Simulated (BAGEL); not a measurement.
# singlet [CH3GeO2]+ at 6 levels

Wanted: a comparison of 6 runs (HF/STO-3G, HF/6-31G*, HF/cc-pVDZ, B3LYP/cc-pVDZ, PBE0/cc-pVDZ, RI-MP2/cc-pVDZ) of singlet [CH3GeO2]+. 

Program for the calculation: BAGEL 1.2.2.

3 further runs of the same task are left out: 3 that didn't finish. Runs told in other sessions of the task aren't counted.

### Step 1. The system as given

[CH3GeO2]+: 7 atoms, total charge +1, spin state singlet. As SMILES of the parent species, `O=[C](O)[GeH2]`. The shape comes from GFN2-xTB, which is rough for such elements, and wasn't checked as a minimum. This is one conformer, not always the lowest. That shape belongs to the parent species and isn't relaxed for this state.

Bond lengths: O1–C2 1.198 Å, C2–O3 1.324 Å, C2–Ge4 2.016 Å, O3–H5 0.975 Å, Ge4–H6 1.549 Å, Ge4–H7 1.553 Å. Angles: O1–C2–O3 125.4°, O1–C2–Ge4 124.1°, O3–C2–Ge4 110.5°, C2–O3–H5 112.4°, C2–Ge4–H6 103.1°, C2–Ge4–H7 103.1°, H6–Ge4–H7 100.6°.

### Step 2. A single-point energy at HF/STO-3G (density fitting with qzvpp-jkfit) (run 1)

input.json reads:

```json
{ "bagel": [

{
  "title": "molecule",
  "basis": "sto-3g",
  "df_basis": "qzvpp-jkfit",
  "angstrom": true,
  "geometry": [
    { "atom": "O", "xyz": [    0.369280,   -0.177670,    1.678780 ] },
    { "atom": "C", "xyz": [    0.226560,   -0.370290,    0.504830 ] },
    { "atom": "O", "xyz": [    0.980300,   -1.163900,   -0.239600 ] },
    { "atom": "Ge", "xyz": [   -1.228880,    0.468290,   -0.609500 ] },
    { "atom": "H", "xyz": [    1.692150,   -1.589680,    0.273170 ] },
    { "atom": "H", "xyz": [   -1.592590,    1.744060,    0.190610 ] },
    { "atom": "H", "xyz": [   -0.446820,    1.089190,   -1.798290 ] }
  ]
},
{
  "title": "hf",
  "charge": 1
},
{
  "title": "print",
  "file": "orbitals.molden",
  "orbitals": true
}

]}
```

The run is started by

```bash
$ BAGEL_NUM_THREADS=1 BAGEL input.json > input.out
```

Standard output:

```text
* using 1 threads per process

  ===============================================================
  ===============================================================

  *** Geometry ***

  { "atom" : "O", "xyz" : [      0.697838,     -0.335748,      3.172434 ] },
  { "atom" : "C", "xyz" : [      0.428136,     -0.699747,      0.953990 ] },
  { "atom" : "O", "xyz" : [      1.852499,     -2.199452,     -0.452778 ] },
  { "atom" : "Ge", "xyz" : [     -2.322247,      0.884940,     -1.151788 ] },
  { "atom" : "H", "xyz" : [      3.197700,     -3.004060,      0.516216 ] },
  { "atom" : "H", "xyz" : [     -3.009559,      3.295796,      0.360201 ] },
  { "atom" : "H", "xyz" : [     -0.844367,      2.058271,     -3.398276 ] },

  Number of auxiliary basis functions:      549

  Since a DF basis is specified, we compute 2- and 3-index integrals:
    o Being stored without compression. Storage requirement is 0.006 GB

  Number of basis functions:       36
  Number of electrons      :       57

    * METHOD: MOLECULE                             0.24

  *** RHF ***

  === Nuclear Repulsion ===
   243.9223153922

      * DIIS with orbital gradients will be used.

  === RHF iteration (sto-3g) ===
      0      -2238.08522766          0.02188752           0.04
      1      -2238.12087307          0.02307256           0.03
      2      -2238.26136991          0.00264537           0.03
      3      -2238.26498300          0.00105671           0.03
      4      -2238.26630088          0.00051909           0.03
      5      -2238.26678627          0.00020221           0.03
      6      -2238.26686480          0.00006385           0.03
      7      -2238.26687177          0.00003006           0.03
      8      -2238.26687332          0.00001237           0.03
      9      -2238.26687359          0.00000690           0.03
     10      -2238.26687367          0.00000408           0.03
     11      -2238.26687369          0.00000232           0.03
     12      -2238.26687370          0.00000095           0.03
     13      -2238.26687370          0.00000048           0.03
     14      -2238.26687370          0.00000028           0.03
     15      -2238.26687370          0.00000014           0.03
     16      -2238.26687370          0.00000007           0.03
     17      -2238.26687370          0.00000004           0.03
     18      -2238.26687370          0.00000002           0.03
     19      -2238.26687370          0.00000001           0.03
     20      -2238.26687370          0.00000001           0.03
    * SCF iteration converged.

    * Permanent dipole moment:
           (    0.991950,     0.051720,     0.826742) a.u.

    * METHOD: HF                                   0.85

    * METHOD: PRINT                                0.00

  ===============================================================
```

Run time: 1.2 s. Hardware: 1 thread of Arm Neoverse V1, shared host.

### Step 3. A single-point energy at HF/6-31G(d) (density fitting with qzvpp-jkfit, spherical functions) (run 2)

hf.json reads:

```json
{ "bagel" : [

{
  "title" : "molecule",
  "basis" : "6-31gs.json",
  "df_basis" : "qzvpp-jkfit",
  "angstrom" : true,
  "geometry" : [
    { "atom" : "O", "xyz" : [    0.369280,   -0.177670,    1.678780 ] },
    { "atom" : "C", "xyz" : [    0.226560,   -0.370290,    0.504830 ] },
    { "atom" : "O", "xyz" : [    0.980300,   -1.163900,   -0.239600 ] },
    { "atom" : "Ge", "xyz" : [   -1.228880,    0.468290,   -0.609500 ] },
    { "atom" : "H", "xyz" : [    1.692150,   -1.589680,    0.273170 ] },
    { "atom" : "H", "xyz" : [   -1.592590,    1.744060,    0.190610 ] },
    { "atom" : "H", "xyz" : [   -0.446820,    1.089190,   -1.798290 ] }
  ]
},
{ "title" : "hf", "charge" : 1 },
{ "title" : "print", "file" : "orbitals.molden", "orbitals" : true }

]}
```

The basis set 6-31G* is read from a file made from the Basis Set Exchange's data (not shown).

The run is started by

```bash
$ BAGEL_NUM_THREADS=1 BAGEL hf.json > hf.out
```

Standard output:

```text
* using 1 threads per process

  ===============================================================
  ===============================================================

  *** Geometry ***

  { "atom" : "O", "xyz" : [      0.697838,     -0.335748,      3.172434 ] },
  { "atom" : "C", "xyz" : [      0.428136,     -0.699747,      0.953990 ] },
  { "atom" : "O", "xyz" : [      1.852499,     -2.199452,     -0.452778 ] },
  { "atom" : "Ge", "xyz" : [     -2.322247,      0.884940,     -1.151788 ] },
  { "atom" : "H", "xyz" : [      3.197700,     -3.004060,      0.516216 ] },
  { "atom" : "H", "xyz" : [     -3.009559,      3.295796,      0.360201 ] },
  { "atom" : "H", "xyz" : [     -0.844367,      2.058271,     -3.398276 ] },

  Number of auxiliary basis functions:      549

  Since a DF basis is specified, we compute 2- and 3-index integrals:
    o Being stored without compression. Storage requirement is 0.028 GB

  Number of basis functions:       80
  Number of electrons      :       57

    * METHOD: MOLECULE                             0.34

  *** RHF ***

  === Nuclear Repulsion ===
   243.9223153922

      * DIIS with orbital gradients will be used.

  === RHF iteration (6-31gs.json) ===
      0      -2263.76666133          0.02246234           0.09
      1      -2263.85685375          0.02092122           0.09
      2      -2264.02890289          0.00294837           0.09
      3      -2264.03327308          0.00150288           0.09
      4      -2264.03470045          0.00035274           0.09
      5      -2264.03492752          0.00017963           0.09
      6      -2264.03499946          0.00007245           0.09
      7      -2264.03501084          0.00003322           0.09
      8      -2264.03501240          0.00001403           0.09
      9      -2264.03501283          0.00000757           0.09
     10      -2264.03501295          0.00000422           0.09
     11      -2264.03501298          0.00000186           0.09
     12      -2264.03501299          0.00000110           0.09
     13      -2264.03501299          0.00000056           0.09
     14      -2264.03501299          0.00000027           0.09
     15      -2264.03501299          0.00000014           0.09
     16      -2264.03501299          0.00000008           0.09
     17      -2264.03501299          0.00000004           0.09
     18      -2264.03501299          0.00000002           0.09
     19      -2264.03501299          0.00000001           0.09
     20      -2264.03501299          0.00000001           0.09
    * SCF iteration converged.

    * Permanent dipole moment:
           (    1.028574,     0.051822,     1.176011) a.u.

    * METHOD: HF                                   2.13

    * METHOD: PRINT                                0.02

  ===============================================================
```

It took 2.6 s on 1 thread of Arm Neoverse V1, shared host; peak memory 0.13 GiB.

Runs 3 to 5 aren't shown in full; the table further down has their settings and results.

### Step 4. The energy at RI-MP2/cc-pVDZ (density fitting with qzvpp-jkfit) (run 6)

input.json reads:

```json
{ "bagel": [

{
  "title": "molecule",
  "basis": "cc-pvdz.json",
  "df_basis": "qzvpp-jkfit",
  "angstrom": "true",
  "geometry": [
    { "atom": "O", "xyz": [       0.369280,      -0.177670,       1.678780 ] },
    { "atom": "C", "xyz": [       0.226560,      -0.370290,       0.504830 ] },
    { "atom": "O", "xyz": [       0.980300,      -1.163900,      -0.239600 ] },
    { "atom": "Ge", "xyz": [      -1.228880,       0.468290,      -0.609500 ] },
    { "atom": "H", "xyz": [       1.692150,      -1.589680,       0.273170 ] },
    { "atom": "H", "xyz": [      -1.592590,       1.744060,       0.190610 ] },
    { "atom": "H", "xyz": [      -0.446820,       1.089190,      -1.798290 ] }
  ]
},

{ "title": "hf", "charge": 1 },

{ "title": "mp2", "charge": 1, "ncore": 12 }

]}
```

The basis set cc-pVDZ is read from a file made from the Basis Set Exchange's data (not shown).

The run is started by

```bash
$ BAGEL_NUM_THREADS=1 BAGEL input.json > input.out
```

Standard output:

```text
* using 1 threads per process

  ===============================================================
  ===============================================================

  *** Geometry ***

  { "atom" : "O", "xyz" : [      0.697838,     -0.335748,      3.172434 ] },
  { "atom" : "C", "xyz" : [      0.428136,     -0.699747,      0.953990 ] },
  { "atom" : "O", "xyz" : [      1.852499,     -2.199452,     -0.452778 ] },
  { "atom" : "Ge", "xyz" : [     -2.322247,      0.884940,     -1.151788 ] },
  { "atom" : "H", "xyz" : [      3.197700,     -3.004060,      0.516216 ] },
  { "atom" : "H", "xyz" : [     -3.009559,      3.295796,      0.360201 ] },
  { "atom" : "H", "xyz" : [     -0.844367,      2.058271,     -3.398276 ] },

  Number of auxiliary basis functions:      549

  Since a DF basis is specified, we compute 2- and 3-index integrals:
    o Being stored without compression. Storage requirement is 0.031 GB

  Number of basis functions:       84
  Number of electrons      :       57

    * METHOD: MOLECULE                             0.33

  *** RHF ***

  === Nuclear Repulsion ===
   243.9223153922

      * DIIS with orbital gradients will be used.

  === RHF iteration (cc-pvdz.json) ===
      0      -2264.01899961          0.01869895           0.10
      1      -2264.11419004          0.01827089           0.09
      2      -2264.30897183          0.00268785           0.09
[... 16 lines of this table left out ...]
     19      -2264.31612033          0.00000001           0.09
    * SCF iteration converged.

    * Permanent dipole moment:
           (    1.034392,     0.073237,     1.182581) a.u.

    * METHOD: HF                                   2.10

  *** RHF ***

  === Nuclear Repulsion ===
   243.9223153922

      * DIIS with orbital gradients will be used.

  === RHF iteration (cc-pvdz.json) ===
      0      -2264.31612033          0.00000001           0.09
    * SCF iteration converged.

    * Permanent dipole moment:
           (    1.034392,     0.073237,     1.182581) a.u.

  === DF-MP2 calculation ===

    * freezing 12 orbitals
    * 3-index integral transformation done
    * assembly done

      MP2 correlation energy:   -0.6018320522      0.05

      MP2 total energy:       -2264.9179523851

    * METHOD: MP2                                  0.25

  ===============================================================
```

It took 2.8 s on 1 thread of Arm Neoverse V1, shared host; peak memory 0.14 GiB.

### Step 5. The series

```tsv
run	level	frozen core orbitals	energy (Eh)	HOMO energy (eV)	LUMO energy (eV)	HOMO–LUMO gap (eV)	wall time
1	HF/STO-3G (density fitting with qzvpp-jkfit)	–	-2238.266874	-14.73	-6.08	8.64	1.2 s
2	HF/6-31G* (density fitting with qzvpp-jkfit, spherical functions)	–	-2264.035013	-17.19	-8.27	8.91	2.6 s
3	HF/cc-pVDZ (density fitting with qzvpp-jkfit)	–	-2264.316120	-17.13	-8.25	8.88	2.5 s
4	B3LYP/cc-pVDZ (density fitting with qzvpp-jkfit)	–	-2267.010089	-13.90	-11.41	2.49	12 s
5	PBE0/cc-pVDZ (density fitting with qzvpp-jkfit)	–	-2266.498210	-14.07	-11.18	2.89	14 s
6	RI-MP2/cc-pVDZ (density fitting with qzvpp-jkfit)	12	-2264.917952	–	–	–	2.8 s
```

### Step 6. Outcome

| quantity | value |
| --- | --- |
| run 6: total energy | -2264.91795 Eh |
| run 6: correlation energy (12 core orbitals frozen) | -601.8 mEh |

**Reading.** Over runs 1, 2, 3, 4, 5 the HOMO–LUMO gap runs from 2.49 eV (B3LYP/cc-pVDZ) to 8.91 eV (HF/6-31G*). The two ends differ in method and basis. Totals of different functionals can't be ranked against each other. In run 1 the basis is minimal, so the values are rough. All runs together took 35 s, the longest 14 s.
